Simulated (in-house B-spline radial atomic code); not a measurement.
# Lu⁵¹⁺: excited configurations in jj coupling

How much energy does it take to promote electrons of Lu⁵¹⁺ to other shells? Each configuration is solved by itself and compared with the reference.

Program: in-house B-spline radial atomic code version 1. Level of theory: Dirac-Hartree-Fock, average of configuration, Fermi nucleus, basis-set limit. These are calculated values, not measurements, unless marked.

### Step 1. What is computed

- element: lutetium (Z = 71)
- charge: +51
- electrons: 20
- configuration: 1s2 2s2 2p6 3s2 3p6 3d-2
- Hamiltonian: Dirac-Coulomb
- nucleus: Fermi, rms radius 5.370 fm

In configurations, a minus sign after the shell means j = l − 1/2 and a plus sign j = l + 1/2; the count of electrons follows.

Settings of the run:

```ini
Z = 71
electrons = 20.0
configuration = 1s2 2s2 2p6 3s2 3p6 3d-2
hamiltonian = dirac
method = hf
spin_polarised = False
nucleus = fermi
rms_radius = 5.37
mass_number = 175
atomic_mass = 174.940777211
speed_of_light = 137.035999084
```

This reference run was done before. Its total energy is -12150.875551 hartree, and its levels are (the highest eight at most):

```tsv
orbital	occupation	energy (eV)	<r> (bohr)
1s1/2	2	-67102.1	0.01932
2s1/2	2	-14269.6	0.08052
2p1/2	2	-13777.8	0.06691
2p3/2	4	-12630.5	0.07420
3s1/2	2	-5420.94	0.1996
3p1/2	2	-5223.76	0.1887
3p3/2	4	-4926.85	0.2004
3d3/2	2	-4673.74	0.1726
```

### Step 2. 1s2 2s2 2p6 3s2 3p6 3d-1 6f-1

Settings: those of step 1 with these lines changed.

```diff
@@ -2,3 +2,3 @@
 electrons = 20.0
-configuration = 1s2 2s2 2p6 3s2 3p6 3d-2
+configuration = 1s2 2s2 2p6 3s2 3p6 3d-1 6f-1
 hamiltonian = dirac
```

From the run's result record (rounded, not every field):

```text
{
  "status": "converged",
  "iterations": 8,
  "energy [hartree]": {"total": -12017.6586358, "kinetic": 13641.770934, "nuclear": -27035.1000748, "coulomb": 1545.22552814, "exact_exchange": -169.555023055},
  "breit [hartree]": {"gaunt": 14.71623, "retardation": -1.440384, "frequency_dependence": -0.264511},
  "qed [hartree]": {"self_energy": 11.91975, "uehling": -2.14201, "wichmann_kroll": 0.07985766},
  "recoil [hartree]": 0.02675751,
  "total_with_corrections [hartree]": -11994.7629447,
  "orbitals [hartree, bohr; first row names the columns]": [
    ["name", "occ", "eps", "<r>"],
    ["1s1/2", 2.0, -2470.8809, 0.019317],
    ["2s1/2", 2.0, -529.01103, 0.080442],
    ["2p1/2", 2.0, -510.90505, 0.066823],
    ["2p3/2", 4.0, -468.87692, 0.074127],
    ["3s1/2", 2.0, -202.28767, 0.19867],
    ["3p1/2", 2.0, -194.94555, 0.18771],
    ["3p3/2", 4.0, -184.16906, 0.1992],
    ["3d3/2", 1.0, -175.27751, 0.17132],
    ["6f5/2", 1.0, -38.466315, 0.89689]
  ],
  "sum_r [bohr^k]": {"-1": 380.7992, "1": 3.267442, "2": 1.356471},
  "energy_minus_base [hartree]": 133.216915,
  "energy_minus_base_with_corrections [hartree]": 133.08821
}
```

Wall time 0.4 s (1 thread, shared host).

energy_minus_base is the energy less that of the reference run.

### Step 3. 1s2 2s2 2p6 3s2 3p-2 3p+3 3d-1 3d+1 4s1

Settings: those of step 2 with these lines changed.

```diff
@@ -2,3 +2,3 @@
 electrons = 20.0
-configuration = 1s2 2s2 2p6 3s2 3p6 3d-1 6f-1
+configuration = 1s2 2s2 2p6 3s2 3p-2 3p+3 3d-1 3d+1 4s1
 hamiltonian = dirac
```

Result record:

```text
{
  "status": "converged",
  "iterations": 7,
  "energy [hartree]": {"total": -12070.1401657, "kinetic": 13700.7399745, "nuclear": -27182.7894939, "coulomb": 1577.39957961, "exact_exchange": -165.490225816},
  "breit [hartree]": {"gaunt": 14.64649, "retardation": -1.431783, "frequency_dependence": -0.2513565},
  "qed [hartree]": {"self_energy": 11.96478, "uehling": -2.152842, "wichmann_kroll": 0.0802441},
  "recoil [hartree]": 0.02676152,
  "total_with_corrections [hartree]": -12047.2578676,
  "orbitals [hartree, bohr; first row names the columns]": [
    ["name", "occ", "eps", "<r>"],
    ["1s1/2", 2.0, -2468.986, 0.019316],
    ["2s1/2", 2.0, -526.87328, 0.080448],
    ["2p1/2", 2.0, -508.71624, 0.06682],
    ["2p3/2", 4.0, -466.68913, 0.074239],
    ["3s1/2", 2.0, -200.43925, 0.19899],
    ["3p1/2", 2.0, -193.16783, 0.18808],
    ["3p3/2", 3.0, -182.69019, 0.19948],
    ["3d3/2", 1.0, -173.37147, 0.17181],
    ["3d5/2", 1.0, -170.80501, 0.17533],
    ["4s1/2", 1.0, -102.862, 0.38063]
  ],
  "sum_r [bohr^k]": {"-1": 382.8794, "1": 2.730464, "2": 0.5974629},
  "energy_minus_base [hartree]": 80.7353853,
  "energy_minus_base_with_corrections [hartree]": 80.5932876
}
```

Run time: 0.38 s. Hardware: 1 thread, shared host.

### Step 4. Configuration 1s2 2s2 2p6 3s2 3p6 3d-1 7g+1

Settings: those of step 3 with these lines changed.

```diff
@@ -2,3 +2,3 @@
 electrons = 20.0
-configuration = 1s2 2s2 2p6 3s2 3p-2 3p+3 3d-1 3d+1 4s1
+configuration = 1s2 2s2 2p6 3s2 3p6 3d-1 7g+1
 hamiltonian = dirac
```

Result record:

```text
{
  "status": "converged",
  "iterations": 8,
  "energy [hartree]": {"total": -12006.9329635, "kinetic": 13630.8126306, "nuclear": -27006.1227874, "coulomb": 1537.83730811, "exact_exchange": -169.460114839},
  "breit [hartree]": {"gaunt": 14.71297, "retardation": -1.439772, "frequency_dependence": -0.2645987},
  "qed [hartree]": {"self_energy": 11.92027, "uehling": -2.142054, "wichmann_kroll": 0.07985932},
  "recoil [hartree]": 0.02672898,
  "total_with_corrections [hartree]": -11984.0395597,
  "orbitals [hartree, bohr; first row names the columns]": [
    ["name", "occ", "eps", "<r>"],
    ["1s1/2", 2.0, -2471.2917, 0.019317],
    ["2s1/2", 2.0, -529.42261, 0.080441],
    ["2p1/2", 2.0, -511.3166, 0.066822],
    ["2p3/2", 4.0, -469.28935, 0.074125],
    ["3s1/2", 2.0, -202.63968, 0.19863],
    ["3p1/2", 2.0, -195.29541, 0.18767],
    ["3p3/2", 4.0, -184.52378, 0.19915],
    ["3d3/2", 1.0, -175.63071, 0.17126],
    ["7g9/2", 1.0, -27.74041, 1.2116]
  ],
  "sum_r [bohr^k]": {"-1": 380.3911, "1": 3.581681, "2": 2.104402},
  "energy_minus_base [hartree]": 143.942587,
  "energy_minus_base_with_corrections [hartree]": 143.811595
}
```

Run time: 0.43 s. Hardware: 1 thread, shared host.

### Step 5. Run with 1s2 2s2 2p6 3s2 3p-2 3p+3 3d+2 7g+1

Settings: those of step 4 with these lines changed.

```diff
@@ -2,3 +2,3 @@
 electrons = 20.0
-configuration = 1s2 2s2 2p6 3s2 3p6 3d-1 7g+1
+configuration = 1s2 2s2 2p6 3s2 3p-2 3p+3 3d+2 7g+1
 hamiltonian = dirac
```

Result record:

```text
{
  "status": "converged",
  "iterations": 7,
  "energy [hartree]": {"total": -11992.5329815, "kinetic": 13605.6907102, "nuclear": -26970.9320806, "coulomb": 1538.1917276, "exact_exchange": -165.483338676},
  "breit [hartree]": {"gaunt": 14.51402, "retardation": -1.420721, "frequency_dependence": -0.2537309},
  "qed [hartree]": {"self_energy": 11.90712, "uehling": -2.142044, "wichmann_kroll": 0.07985259},
  "recoil [hartree]": 0.02659196,
  "total_with_corrections [hartree]": -11969.8218892,
  "orbitals [hartree, bohr; first row names the columns]": [
    ["name", "occ", "eps", "<r>"],
    ["1s1/2", 2.0, -2471.5716, 0.019315],
    ["2s1/2", 2.0, -529.06525, 0.080431],
    ["2p1/2", 2.0, -510.80445, 0.066758],
    ["2p3/2", 4.0, -469.08196, 0.074227],
    ["3s1/2", 2.0, -202.14637, 0.1988],
    ["3p1/2", 2.0, -194.6664, 0.18793],
    ["3p3/2", 3.0, -184.6081, 0.19909],
    ["3d5/2", 2.0, -172.71215, 0.17499],
    ["7g9/2", 1.0, -27.739978, 1.2116]
  ],
  "sum_r [bohr^k]": {"-1": 379.8954, "1": 3.562269, "2": 2.09581},
  "energy_minus_base [hartree]": 158.342569,
  "energy_minus_base_with_corrections [hartree]": 158.029266
}
```

Wall time 0.38 s (1 thread, shared host).

### Step 6. Run with 1s2 2s2 2p6 3s2 3p6 3d+1 4d+1

Settings: those of step 5 with these lines changed.

```diff
@@ -2,3 +2,3 @@
 electrons = 20.0
-configuration = 1s2 2s2 2p6 3s2 3p-2 3p+3 3d+2 7g+1
+configuration = 1s2 2s2 2p6 3s2 3p6 3d+1 4d+1
 hamiltonian = dirac
```

Result record:

```text
{
  "status": "converged",
  "iterations": 20,
  "energy [hartree]": {"total": -12068.0898141, "kinetic": 13687.4543379, "nuclear": -27161.5672771, "coulomb": 1576.00851787, "exact_exchange": -169.985392777},
  "breit [hartree]": {"gaunt": 14.69166, "retardation": -1.450587, "frequency_dependence": -0.2661002},
  "qed [hartree]": {"self_energy": 11.926, "uehling": -2.141758, "wichmann_kroll": 0.0798482},
  "recoil [hartree]": 0.02671569,
  "total_with_corrections [hartree]": -12045.2240327,
  "orbitals [hartree, bohr; first row names the columns]": [
    ["name", "occ", "eps", "<r>"],
    ["1s1/2", 2.0, -2469.0855, 0.019317],
    ["2s1/2", 2.0, -527.29109, 0.080457],
    ["2p1/2", 2.0, -508.91706, 0.066799],
    ["2p3/2", 4.0, -467.29243, 0.074166],
    ["3s1/2", 2.0, -200.84016, 0.19888],
    ["3p1/2", 2.0, -193.14676, 0.18803],
    ["3p3/2", 4.0, -182.87109, 0.19942],
    ["3d5/2", 1.0, -161.50764, 0.1615],
    ["4d5/2", 1.0, -101.34375, 0.38404]
  ],
  "sum_r [bohr^k]": {"-1": 382.5804, "1": 2.746837, "2": 0.6027702},
  "energy_minus_base [hartree]": 82.7857369,
  "energy_minus_base_with_corrections [hartree]": 82.6271224
}
```

Wall time 0.65 s (1 thread, shared host).

### Step 7. Run with 1s2 2s2 2p6 3s2 3p6 3d+2

Settings: those of step 6 with these lines changed.

```diff
@@ -2,3 +2,3 @@
 electrons = 20.0
-configuration = 1s2 2s2 2p6 3s2 3p6 3d+1 4d+1
+configuration = 1s2 2s2 2p6 3s2 3p6 3d+2
 hamiltonian = dirac
```

Result record:

```text
{
  "status": "converged",
  "iterations": 8,
  "energy [hartree]": {"total": -12146.1533491, "kinetic": 13764.1770113, "nuclear": -27357.8066624, "coulomb": 1620.82103837, "exact_exchange": -173.344736327},
  "breit [hartree]": {"gaunt": 14.75624, "retardation": -1.463267, "frequency_dependence": -0.2663725},
  "qed [hartree]": {"self_energy": 11.92294, "uehling": -2.140958, "wichmann_kroll": 0.07981836},
  "recoil [hartree]": 0.02673779,
  "total_with_corrections [hartree]": -12123.2382047,
  "orbitals [hartree, bohr; first row names the columns]": [
    ["name", "occ", "eps", "<r>"],
    ["1s1/2", 2.0, -2466.2756, 0.019317],
    ["2s1/2", 2.0, -524.63094, 0.080504],
    ["2p1/2", 2.0, -506.15258, 0.06683],
    ["2p3/2", 4.0, -464.65413, 0.074232],
    ["3s1/2", 2.0, -199.29063, 0.19956],
    ["3p1/2", 2.0, -191.42959, 0.18883],
    ["3p3/2", 4.0, -181.41219, 0.20018],
    ["3d5/2", 2.0, -169.42655, 0.17609]
  ],
  "sum_r [bohr^k]": {"-1": 385.3443, "1": 2.559889, "2": 0.4847634},
  "energy_minus_base [hartree]": 4.72220187,
  "energy_minus_base_with_corrections [hartree]": 4.61295048
}
```

Run time: 0.25 s. Hardware: 1 thread, shared host.

### Step 8. 1s2 2s2 2p6 3s2 3p6 3d-1 3d+1

Settings: those of step 7 with these lines changed.

```diff
@@ -2,3 +2,3 @@
 electrons = 20.0
-configuration = 1s2 2s2 2p6 3s2 3p6 3d+2
+configuration = 1s2 2s2 2p6 3s2 3p6 3d-1 3d+1
 hamiltonian = dirac
```

Result record:

```text
{
  "status": "converged",
  "iterations": 8,
  "energy [hartree]": {"total": -12148.4668422, "kinetic": 13771.259376, "nuclear": -27368.8776511, "coulomb": 1621.44421226, "exact_exchange": -172.29277941},
  "breit [hartree]": {"gaunt": 14.80614, "retardation": -1.46355, "frequency_dependence": -0.264939},
  "qed [hartree]": {"self_energy": 11.91663, "uehling": -2.140896, "wichmann_kroll": 0.07981613},
  "recoil [hartree]": 0.02673209,
  "total_with_corrections [hartree]": -12125.5069078,
  "orbitals [hartree, bohr; first row names the columns]": [
    ["name", "occ", "eps", "<r>"],
    ["1s1/2", 2.0, -2466.1172, 0.019317],
    ["2s1/2", 2.0, -524.51549, 0.08051],
    ["2p1/2", 2.0, -506.23957, 0.066871],
    ["2p3/2", 4.0, -464.4081, 0.074218],
    ["3s1/2", 2.0, -199.25361, 0.19958],
    ["3p1/2", 2.0, -191.70013, 0.18874],
    ["3p3/2", 4.0, -181.23567, 0.20028],
    ["3d3/2", 1.0, -171.74507, 0.17256],
    ["3d5/2", 1.0, -169.34334, 0.17615]
  ],
  "sum_r [bohr^k]": {"-1": 385.5003, "1": 2.556739, "2": 0.4836178},
  "energy_minus_base [hartree]": 2.40870878,
  "energy_minus_base_with_corrections [hartree]": 2.3442474
}
```


### Step 9. The excitation energies

| net move | configuration | energy above the reference (eV) | with Breit, QED, recoil (eV) | largest <r> (bohr) |
| --- | --- | --- | --- | --- |
| 3d3/2 → 3d5/2 | 1s2 2s2 2p6 3s2 3p6 3d-1 3d+1 | 65.544 | 63.790 | 0.200 |
| 2×3d3/2 → 2×3d5/2 | 1s2 2s2 2p6 3s2 3p6 3d+2 | 128.50 | 125.52 | 0.200 |
| 3d3/2, 3p3/2 → 3d5/2, 4s | 1s2 2s2 2p6 3s2 3p-2 3p+3 3d-1 3d+1 4s1 | 2196.92 | 2193.06 | 0.381 |
| 2×3d3/2 → 3d5/2, 4d5/2 | 1s2 2s2 2p6 3s2 3p6 3d+1 4d+1 | 2252.71 | 2248.40 | 0.384 |
| 3d3/2 → 6f5/2 | 1s2 2s2 2p6 3s2 3p6 3d-1 6f-1 | 3625.02 | 3621.51 | 0.897 |
| 3d3/2 → 7g9/2 | 1s2 2s2 2p6 3s2 3p6 3d-1 7g+1 | 3916.88 | 3913.31 | 1.21 |
| 2×3d3/2, 3p3/2 → 2×3d5/2, 7g9/2 | 1s2 2s2 2p6 3s2 3p-2 3p+3 3d+2 7g+1 | 4308.72 | 4300.20 | 1.21 |

At the bottom stands 3d3/2 → 3d5/2 (65.544 eV), at the top 2×3d3/2, 3p3/2 → 2×3d5/2, 7g9/2 (4308.72 eV). Two partly filled shells share a symmetry and can mix in the average, which may lower the energy, for: 2×3d3/2 → 3d5/2, 4d5/2. These are averages over configurations, without correlation, not spectroscopic levels.
